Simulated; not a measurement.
# Cu2WSe4: the cost of one run

The runs shown are made with an electronic-structure code. PAW datasets, plane waves, zero pressure. Computed at 0 K without zero-point motion; spin polarisation is off.

## (1) The structure to begin with

The symmetry is I-42m (No. 121, tetragonal); conventional cell a = 5.560 Å, c = 11.214 Å, 24.76 Å³ an atom. Cu has 4 Se at 2.42 Å; W has 4 Se at 2.37 Å; Se has 1 W at 2.37 Å and 2 Cu at 2.42 Å.

Coordinates:

```cif
data_structure
_symmetry_space_group_name_H-M 'P 1'
_symmetry_Int_Tables_number 1
_cell_length_a 6.8479
_cell_length_b 6.8479
_cell_length_c 6.8479
_cell_angle_alpha 132.096
_cell_angle_beta 132.096
_cell_angle_gamma 70.078
_cell_volume 173.33
loop_
_atom_site_label
_atom_site_type_symbol
_atom_site_fract_x
_atom_site_fract_y
_atom_site_fract_z
_atom_site_occupancy
Cu1 Cu 0.00000 0.50000 0.50000 1
Cu2 Cu 0.50000 0.00000 0.50000 1
W1 W 0.00000 0.00000 0.00000 1
Se1 Se 0.88287 0.36733 0.00000 1
Se2 Se 0.36733 0.88287 0.00000 1
Se3 Se 0.63267 0.63267 0.51554 1
Se4 Se 0.11713 0.11713 0.48446 1
```

## (2) Relaxation with PBE-D3(BJ)

Contents of input.yaml:

```yaml
crystal:
  lattice:
    - [-2.78005282, 2.78005282, 5.60676479]
    - [2.78005282, -2.78005282, 5.60676479]
    - [2.78005282, 2.78005282, -5.60676479]
  atoms:
    - { symbol: Cu, position: [0.0, 0.5, 0.5] }
    - { symbol: Cu, position: [0.5, 0.0, 0.5] }
    - { symbol: W, position: [0.0, 0.0, 0.0] }
    - { symbol: Se, position: [0.88287031, 0.36733484, 0.0] }
    - { symbol: Se, position: [0.36733484, 0.88287031, 0.0] }
    - { symbol: Se, position: [0.63266516, 0.63266516, 0.51553547] }
    - { symbol: Se, position: [0.11712969, 0.11712969, 0.48446453] }
kpoints:
  mp_grid: { grid: [6, 6, 6] }
hamiltonian:
  xc: pbe
  dispersion: d3bj
scf:
  occupations: { method: fermi_dirac, width: 0.02 }
relax:
  f_tol: 0.005
  cell: {}
```

Started as:

```sh
$ dft run input.yaml --threads 4 --pin off --max-ram 5529MiB --backend cpu --events-out ev --progress --plain --runs-dir out
```

Q: Estimate wall time and peak memory on 4 threads of Arm Neoverse V1, shared host.

About 48 s, with a peak of 0.75 GiB.
